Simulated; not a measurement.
# CH7NOSSi: molecular dynamics, part 2 of 2

Aim: follow the molecule's vibrations and see whether its bonds hold. The start is relaxed first. Runs: 169 steps of 0.25 fs under a Langevin thermostat, set from 300 K to 10 K by a schedule; 40 steps of 3 fs under a Nosé-Hoover thermostat at 1000 K. SMILES of the start: NC(O)S[SiH3].

RKS r2SCAN-D4/STO-3G. The steps go on from the part before.

## 7. Positions and forces

Positions (Å) and forces (eV/Å):

```xyz
12
time_fs=5.2 T=136 dE=0.2049
N    -1.214   -0.933    1.082   -0.720   -0.280    0.912
C    -0.262    0.244    1.079   -0.871   -0.392   -0.043
O     1.024   -0.309    0.857    2.235    0.024   -0.469
S    -0.510    1.501   -0.202   -0.061    0.828   -1.074
Si    0.811    0.571   -1.614    0.022   -0.650   -0.244
H    -1.474   -1.234    0.093    0.395    0.611    0.044
H    -2.113   -0.511    1.441   -0.297   -0.268   -0.004
H    -0.369    0.787    2.056   -0.166   -0.468    0.156
H     0.958   -1.276    1.171   -0.518   -0.040    0.280
H     2.202    0.735   -1.286    0.245    0.210   -0.042
H     0.587   -0.870   -1.742   -0.131    0.396   -0.016
H     0.616    1.139   -2.950   -0.132    0.028    0.501
12
time_fs=10.5 T=130 dE=0.2170
N    -1.204   -0.907    1.092   -0.581   -0.551    0.905
C    -0.258    0.257    1.077   -0.838    0.038    0.553
O     1.024   -0.300    0.833    1.834   -1.181    0.062
S    -0.514    1.497   -0.199   -0.242    1.220   -1.387
Si    0.807    0.555   -1.613    1.278   -0.197    1.034
H    -1.446   -1.156    0.099   -0.002    0.199   -0.351
H    -2.108   -0.521    1.476   -0.202   -0.154   -0.046
H    -0.363    0.764    2.075    0.005   -0.206   -0.024
H     0.873   -1.289    1.106    0.005    0.639   -0.002
H     2.225    0.744   -1.244   -0.652    0.128   -0.377
H     0.617   -0.863   -1.691   -0.298   -0.378   -0.118
H     0.642    1.049   -2.947   -0.308    0.443   -0.248
12
time_fs=15.8 T=145 dE=0.2041
N    -1.212   -0.891    1.111   -0.535   -0.892   -0.879
C    -0.271    0.272    1.087    0.405    0.336    0.557
O     1.053   -0.302    0.806   -0.326    0.042    0.433
S    -0.519    1.502   -0.206   -0.320    1.035   -0.987
Si    0.812    0.536   -1.604   -0.927   -0.641   -0.117
H    -1.411   -1.023    0.067   -0.298   -0.326    0.479
H    -2.153   -0.564    1.488    0.329    0.134   -0.106
H    -0.361    0.708    2.108    0.265    0.418    0.057
H     0.788   -1.249    1.063    0.483   -0.746    0.106
H     2.159    0.788   -1.279    1.067    0.204    0.039
H     0.583   -0.909   -1.672   -0.001    0.403   -0.129
H     0.592    1.054   -2.960   -0.142    0.031    0.545
12
time_fs=21.0 T=172 dE=0.1584
N    -1.227   -0.888    1.119    0.307   -0.198   -0.157
C    -0.276    0.297    1.110    1.203   -0.531    0.010
O     1.081   -0.308    0.786   -1.488   -0.245    0.708
S    -0.526    1.515   -0.221   -0.062    0.401   -0.318
Si    0.814    0.513   -1.593    0.753    0.589    1.012
H    -1.449   -0.973    0.093   -0.251   -0.406   -0.365
H    -2.156   -0.559    1.496   -0.061    0.294    0.267
H    -0.297    0.730    2.146    0.053    0.153   -0.349
H     0.826   -1.289    1.026    0.426    0.447   -0.142
H     2.237    0.866   -1.337   -0.842   -0.452   -0.246
H     0.546   -0.898   -1.695    0.105   -0.224   -0.110
H     0.499    1.081   -2.873   -0.143    0.173   -0.311
12
time_fs=26.5 T=141 dE=0.2023
N    -1.241   -0.886    1.123   -0.096    0.607    0.611
C    -0.254    0.312    1.129    0.685   -1.561   -1.865
O     1.084   -0.315    0.773   -0.539    1.248   -0.015
S    -0.534    1.530   -0.240    0.396   -0.369    0.422
Si    0.819    0.494   -1.575   -1.596    0.443   -0.230
H    -1.537   -1.006    0.100    0.251    0.287    0.269
H    -2.143   -0.492    1.549    0.354   -0.171   -0.117
H    -0.207    0.794    2.127   -0.285   -0.083    0.292
H     0.943   -1.304    0.979   -0.504   -0.167    0.248
H     2.185    0.849   -1.440    0.814   -0.078    0.156
H     0.540   -0.925   -1.742    0.210    0.176    0.028
H     0.377    1.136   -2.820    0.311   -0.333    0.200
12
time_fs=31.8 T=132 dE=0.2067
N    -1.251   -0.873    1.135    1.193    0.472    0.599
C    -0.221    0.299    1.115   -0.719   -0.269   -0.753
O     1.076   -0.306    0.761    0.185    0.281   -0.178
S    -0.539    1.541   -0.256    0.661   -0.867    0.816
Si    0.813    0.482   -1.561   -0.125    0.532   -0.184
H    -1.569   -0.984    0.129    0.036    0.250   -0.055
H    -2.096   -0.451    1.596   -0.472    0.104    0.139
H    -0.186    0.822    2.121   -0.224   -0.585   -0.422
H     0.950   -1.302    0.987   -0.362    0.283    0.106
H     2.245    0.788   -1.509   -0.446   -0.140    0.208
H     0.582   -0.933   -1.776   -0.023    0.043    0.162
H     0.323    1.123   -2.759    0.297   -0.105   -0.438
12
time_fs=37.0 T=145 dE=0.1925
N    -1.246   -0.847    1.159    0.143    0.134   -0.164
C    -0.206    0.280    1.081   -1.748    1.216   -0.317
O     1.071   -0.291    0.747    0.404   -0.781   -0.071
S    -0.539    1.546   -0.265    0.573   -0.890    0.825
Si    0.803    0.474   -1.549    0.045    0.363   -0.868
H    -1.588   -0.903    0.152   -0.149   -0.216    0.116
H    -2.094   -0.415    1.649    0.422   -0.093   -0.201
H    -0.217    0.754    2.076    0.161    0.336    0.518
H     0.874   -1.261    1.027    0.360    0.001   -0.160
H     2.237    0.705   -1.518   -0.187    0.182    0.303
H     0.619   -0.939   -1.769   -0.300   -0.190    0.219
H     0.345    1.074   -2.788    0.276   -0.061   -0.201
12
time_fs=42.2 T=157 dE=0.1718
N    -1.234   -0.819    1.179   -0.232   -0.610   -0.918
C    -0.224    0.286    1.047   -0.444    1.635    1.640
O     1.070   -0.287    0.730    0.096   -0.226   -0.135
S    -0.535    1.543   -0.267    0.189   -0.292    0.367
Si    0.792    0.469   -1.546   -0.226   -0.537   -1.331
H    -1.638   -0.872    0.197   -0.076   -0.456    0.036
H    -2.046   -0.385    1.691   -0.144    0.132    0.313
H    -0.216    0.731    2.091    0.186    0.238   -0.631
H     0.875   -1.238    1.040    0.326   -0.473   -0.053
H     2.204    0.664   -1.447    0.464    0.319    0.243
H     0.587   -0.970   -1.704   -0.258    0.322    0.140
H     0.436    1.010   -2.861    0.121   -0.052    0.329
```

On run 1: The set-point goes from 300 to 10 K in 42 fs, and the last tenth of the run averages 131 K. Such a rate, of order 10^16 K/s, is far beyond any furnace or quench, and the atoms lag the set-point. No bond forms or breaks.

## 8. Run 2

40 steps of 3 fs under a Nosé-Hoover thermostat at 1000 K, from the relaxed start.

Contents of input.yaml:

```yaml
crystal:
  periodic: [false, false, false]
  atoms:
    - { symbol: "N", position_ang: [-1.240428, -0.96402, 1.086958] }
    - { symbol: C, position_ang: [-0.284116, 0.22315, 1.083072] }
    - { symbol: O, position_ang: [1.057763, -0.320253, 0.873391] }
    - { symbol: S, position_ang: [-0.506195, 1.512262, -0.213986] }
    - { symbol: Si, position_ang: [0.816042, 0.584197, -1.616249] }
    - { symbol: H, position_ang: [-1.423967, -1.176635, 0.062817] }
    - { symbol: H, position_ang: [-2.173233, -0.567967, 1.399059] }
    - { symbol: H, position_ang: [-0.402496, 0.702343, 2.088241] }
    - { symbol: H, position_ang: [0.941052, -1.249949, 1.290592] }
    - { symbol: H, position_ang: [2.225168, 0.772135, -1.344765] }
    - { symbol: H, position_ang: [0.531612, -0.823217, -1.805418] }
    - { symbol: H, position_ang: [0.535798, 1.252655, -2.869812] }
basis:
  gaussian: { orbitals: STO-3G }
hamiltonian:
  xc: r2scan
  dispersion: d4
md:
  timestep: 3.0
  n_steps: 40
  ensemble: nvt_nose_hoover
  temperature: 1000.0
  initial_velocities: maxwell_boltzmann
  seed: 892044
  nose_hoover: { tau: 20.0, chain_length: 3 }
scf:
  lower_state_search: "off"
```

The run is started by

```sh
> dft run input.yaml --threads 1 --pin off --max-ram 2048MiB --backend cpu --events-out ev --progress --plain --runs-dir out
```

The program printed, cut to the lines that bear on the results:

```text
Warning: RAYON_NUM_THREADS=1 ignored (pool sized by the plan → 1); use --threads N
[...]
Functional definition: r2SCAN
[...]
566 factors; integrals over basis functions are off by at most 1.2e-5 eV
[...]
mean field -23125.54734975 eV, -849.8481900443 hartree, gradient 2.1e-6 eV, S^2 0.000000; 0 other end points of the search recorded, 0 dependent functions left out
[...]
reference -23125.54735643 eV, -849.8481902898 hartree; 29, 29 occupied and 11, 11 virtual orbitals, 566 factors
md step     0: t =     0.00 fs  T =  1000.0 K  F+E_penalty+E_count = -23125.61910269 eV  E_kin = 1.292600 eV  conserved = -23124.32650270 eV  (13 SCF iters)
[...]
md step    10: t =    30.00 fs  T =  9278.2 K  F+E_penalty+E_count = -23105.70936799 eV  E_kin = 11.993004 eV  conserved = -22980.65751789 eV  (62 SCF iters, 43 dispersion substeps)
[...]
Atom 3 at    -0.431402     1.038993    -0.438786 Å, force     0.203300     0.322062    -0.626888 eV/Å
Atom 4 at     0.862074     1.129476    -2.212644 Å, force    -0.536489    -0.078462     0.932326 eV/Å
Atom 5 at    -1.785150    -0.043623     0.977665 Å, force    -0.527608    -0.244994    -0.009956 eV/Å
Atom 6 at   -11.580422     2.524998    11.345951 Å, force    -0.000058     0.000052    -0.000062 eV/Å
Atom 7 at    -1.133256     2.213931     7.215012 Å, force    -0.000088     0.000260    -0.001259 eV/Å
Atom 8 at    -0.609755    -7.952672     1.006563 Å, force     0.000191    -0.000121    -0.000433 eV/Å
Atom 9 at     2.215848     1.027360    -1.762062 Å, force     0.483901    -0.019830    -0.016950 eV/Å
Atom 10 at     0.593496     0.143812    -3.231387 Å, force    -0.136765    -0.204272     0.056194 eV/Å
Atom 11 at     0.594948     2.442602    -2.757454 Å, force     0.035337     0.038982     0.008168 eV/Å
Dipole moment:     0.470186     0.490899    -1.139265 e Å
Checks for a lower state left out: stability, starts, cluster_reference, orbital_swaps, neighbouring_geometries, increment
```

Run time: 7.2 min. Hardware: 1 thread of Arm Neoverse V2, shared host; peak memory 0.11 GiB.

## 9. Frames and traces

One step in 2; energies are changes from step 0:

```
time (fs)  T (K)  potential energy change (meV/atom)  conserved energy change (meV/atom)
      0.0   1000                                 0.0                                0.00
      6.0    641                                89.4                               49.50
     12.0   1520                               313.0                              360.51
     18.0   5000                               471.8                              891.26
     24.0  47855                              1485.4                            11023.79
     30.0   9278                              1659.1                            11972.42
     36.0   2789                              1605.8                            11966.97
     42.0   1315                              1564.8                            11966.69
     48.0    678                              1557.0                            11965.35
     54.0    467                              1546.4                            11964.40
     60.0    412                              1534.0                            11964.62
     66.0    456                              1516.1                            11963.98
     72.0    508                              1501.3                            11963.65
     78.0    536                              1494.3                            11964.16
     84.0    589                              1488.3                            11963.69
     90.0    671                              1485.0                            11964.05
     96.0    851                              1476.5                            11963.90
    102.0    983                              1478.2                            11963.83
    108.0   1093                              1484.8                            11963.95
    114.0   1116                              1500.4                            11964.35
    120.0   1169                              1509.5                            11963.95
```

time (fs), T (K) and a bar:
```
      0.0       1000 #
      6.0        641 
      9.0        847 
     15.0        626 
     21.0      26472 ##############################
     27.0      22659 ##########################
     30.0       9278 ##########
     36.0       2789 ###
     42.0       1315 #
     48.0        678 
     51.0        539 
     57.0        433 
     63.0        422 
     69.0        489 
     72.0        508 
     78.0        536 
     84.0        589 
     90.0        671 
     93.0        756 
     99.0        924 #
    105.0       1038 #
    111.0       1124 #
    114.0       1116 #
    120.0       1169 #
```

Bonds that form or break, judged by distance (formed within 1.15 times the sum of covalent radii and held on average over 12 fs, broken when stretched by half; pairs already stretched at the start don't count as bonds):

```
time (fs)   bond   event
     21.0  O3–H9  breaks
     24.0  N1–H7  breaks
     27.0  C2–H8  breaks
```

## 10. Snapshots as a file

Extended XYZ, with forces in eV/Å:

```xyz
12
time_fs=15.0 T=626 dE=5.2938
N    -1.275   -0.944    0.988   -3.151    2.982    2.480
C    -0.233    0.265    1.115    0.123    0.676    3.690
O     1.066   -0.279    0.768   -0.774   -1.111    0.807
S    -0.545    1.482   -0.177    0.042    0.652   -0.714
Si    0.849    0.535   -1.588    1.995    0.958    0.014
H    -1.579   -0.562   -0.010   -0.781   -0.973    1.041
H    -2.303   -0.509    1.734    4.300   -1.723   -3.398
H    -0.249    0.973    2.884    0.018   -1.747   -4.376
H     0.842   -1.295    0.861    0.468    0.604    0.159
H     2.249    1.224   -1.394   -2.141   -1.216   -0.432
H     1.022   -0.947   -1.644   -0.382    1.007    0.065
H     0.329    0.934   -2.916    0.283   -0.108    0.665
12
time_fs=30.0 T=9278 dE=19.9097
N    -0.912   -0.962    0.637   -0.492   -1.913    1.670
C    -0.191    0.170    0.948    1.572   -2.082   -2.041
O     1.116   -0.016    0.734    1.793   -0.082    2.483
S    -0.571    1.488   -0.175   -1.013    2.590   -1.766
Si    0.876    0.524   -1.546   -1.912    0.446   -0.484
H    -1.801   -0.614    0.203   -1.560    0.512    0.139
H    -6.799    0.957    6.516    0.000    0.000    0.000
H    -0.621    1.153    3.951    0.001   -0.072   -0.199
H    -0.067   -5.504    0.929    0.000    0.001    0.000
H     2.066    1.240   -1.538    1.507    0.711    0.049
H     1.052   -0.906   -1.553   -0.147   -0.192    0.346
H     0.203    0.808   -2.800    0.251    0.081   -0.196
12
time_fs=45.0 T=942 dE=18.6861
N    -0.892   -1.093    0.560    1.357   -0.504    0.801
C    -0.077    0.001    0.702    0.828   -0.321    0.550
O     1.233    0.045    0.854   -1.430   -0.574    0.693
S    -0.595    1.551   -0.223    0.365   -0.296   -0.741
Si    0.864    0.559   -1.562   -0.026    1.272   -0.919
H    -1.889   -0.789    0.677   -0.985    0.600    0.015
H    -8.813    1.618    8.551    0.000    0.000    0.000
H    -0.836    1.605    5.344    0.000   -0.001   -0.002
H    -0.295   -6.543    0.962    0.000    0.001    0.000
H     2.180    1.166   -1.472   -0.092   -0.035    0.086
H     0.891   -0.864   -1.394    0.004   -0.243   -0.239
H     0.378    0.823   -2.894   -0.021    0.101   -0.245
12
time_fs=60.0 T=412 dE=18.4078
N    -0.887   -1.162    0.618    0.798    0.596    0.218
C     0.018   -0.089    0.673   -1.310    0.505    0.502
O     1.224    0.009    0.977    1.091   -0.773    0.827
S    -0.593    1.563   -0.280    0.316   -1.358   -0.403
Si    0.850    0.627   -1.628    0.401    0.703   -1.202
H    -1.802   -0.642    0.778   -0.826   -0.004   -0.009
H    -9.567    1.865    9.313    0.000    0.000    0.000
H    -0.917    1.772    5.859    0.000    0.000   -0.001
H    -0.381   -6.930    0.975    0.000    0.001    0.000
H     2.202    1.119   -1.329   -0.498   -0.152   -0.138
H     0.816   -0.828   -1.582   -0.009    0.337   -0.020
H     0.529    0.981   -3.006    0.036    0.146    0.228
12
time_fs=75.0 T=520 dE=17.9718
N    -0.865   -1.135    0.702    0.553   -0.270    0.121
C     0.007   -0.051    0.751    0.207   -0.001    0.080
O     1.227   -0.097    1.121   -0.729    0.114    0.114
S    -0.572    1.497   -0.334   -0.015   -0.887    0.412
Si    0.844    0.723   -1.740   -0.141    0.459   -0.714
H    -1.874   -0.803    0.641   -0.348    0.639    0.029
H   -10.053    2.024    9.803    0.000    0.000    0.000
H    -0.969    1.879    6.188    0.000    0.000   -0.001
H    -0.436   -7.178    0.983    0.000    0.001    0.000
H     2.150    1.093   -1.301    0.554    0.085    0.085
H     0.737   -0.713   -1.828   -0.037   -0.062   -0.112
H     0.607    1.341   -3.028   -0.044   -0.076   -0.015
12
time_fs=90.0 T=671 dE=17.8205
N    -0.885   -1.091    0.791   -0.674    0.485   -0.166
C     0.029   -0.020    0.828    0.668   -1.087   -0.173
O     1.193   -0.175    1.282    0.559    0.895    0.212
S    -0.552    1.381   -0.360    0.085   -0.105    0.221
Si    0.859    0.841   -1.885    0.272   -0.117    0.172
H    -1.796   -0.563    0.578   -0.702   -0.198    0.009
H   -10.489    2.167   10.243    0.000    0.000    0.000
H    -1.016    1.974    6.482    0.000    0.000   -0.001
H    -0.486   -7.399    0.990    0.000    0.000    0.000
H     2.230    1.013   -1.425   -0.221    0.055   -0.087
H     0.634   -0.545   -2.209    0.039   -0.177   -0.059
H     0.601    1.630   -3.057   -0.026    0.249   -0.128
12
time_fs=105.0 T=1038 dE=17.7763
N    -1.025   -0.988    0.859    0.806   -0.561   -0.044
C     0.100   -0.139    0.898   -0.570    0.582    0.644
O     1.212   -0.160    1.483   -0.703   -0.210   -0.805
S    -0.520    1.232   -0.377    0.777   -0.272   -0.592
Si    0.876    0.970   -2.056   -0.362    0.054    0.386
H    -1.925   -0.421    0.710    0.251    0.427    0.013
H   -10.982    2.329   10.742    0.000    0.000    0.000
H    -1.069    2.082    6.814    0.000    0.000   -0.001
H    -0.542   -7.649    0.998    0.000    0.000    0.000
H     2.263    1.034   -1.610   -0.284   -0.050   -0.012
H     0.624   -0.312   -2.721    0.051    0.420    0.189
H     0.610    2.092   -2.959    0.034   -0.390    0.222
12
time_fs=120.0 T=1169 dE=18.1144
N    -1.132   -0.900    0.931    0.917   -0.034    0.392
C     0.110   -0.201    1.057   -0.789    0.852   -0.825
O     1.188   -0.158    1.646    0.350   -0.632    0.091
S    -0.431    1.039   -0.439    0.203    0.322   -0.627
Si    0.862    1.129   -2.213   -0.536   -0.079    0.932
H    -1.785   -0.044    0.978   -0.528   -0.245   -0.010
H   -11.580    2.525   11.346    0.000    0.000    0.000
H    -1.133    2.214    7.215    0.000    0.000   -0.001
H    -0.610   -7.953    1.007    0.000    0.000    0.000
H     2.216    1.027   -1.762    0.484   -0.020   -0.017
H     0.594    0.144   -3.231   -0.137   -0.204    0.056
H     0.595    2.443   -2.757    0.035    0.039    0.008
```

Reading of run 2. The temperature runs away to 47855 K: the integration has become unstable, and nothing after that is physical.

## 11. What came out

The summary covers parts 1 to 2.

| quantity | value |
| --- | --- |
| relaxation of the start | 35 moves, 0.986 eV lower |
| run 1: length | 169 steps of 0.25 fs |
| run 1: temperature, first and last step | 275 and 157 K |
| run 1: temperature, second half | mean 140 K, from 108 to 178 K |
| run 1: potential energy, second half | +17 meV/atom from this run's first step |
| run 1: bonds formed or broken | 0 |
| run 2: length | 40 steps of 3 fs |
| run 2: temperature, first and last step | 1000 and 1169 K |
| run 2: temperature, second half | mean 760 K, from 412 to 1169 K |
| run 2: potential energy, second half | +1496 meV/atom from this run's first step |
| run 2: largest change of the conserved energy | 11997.19 meV/atom |
| run 2: bonds formed or broken | 3 |

Mean temperatures of the second halves: 140 K, none that means anything (unstable run). Bonds changed in run 2 (an artefact of the unstable or too long step). 120 fs on 12 atoms is far too short and small for converged averages. The nuclei move classically, without zero-point motion, which matters most for hydrogen. In so small a basis the energies are only a sketch.
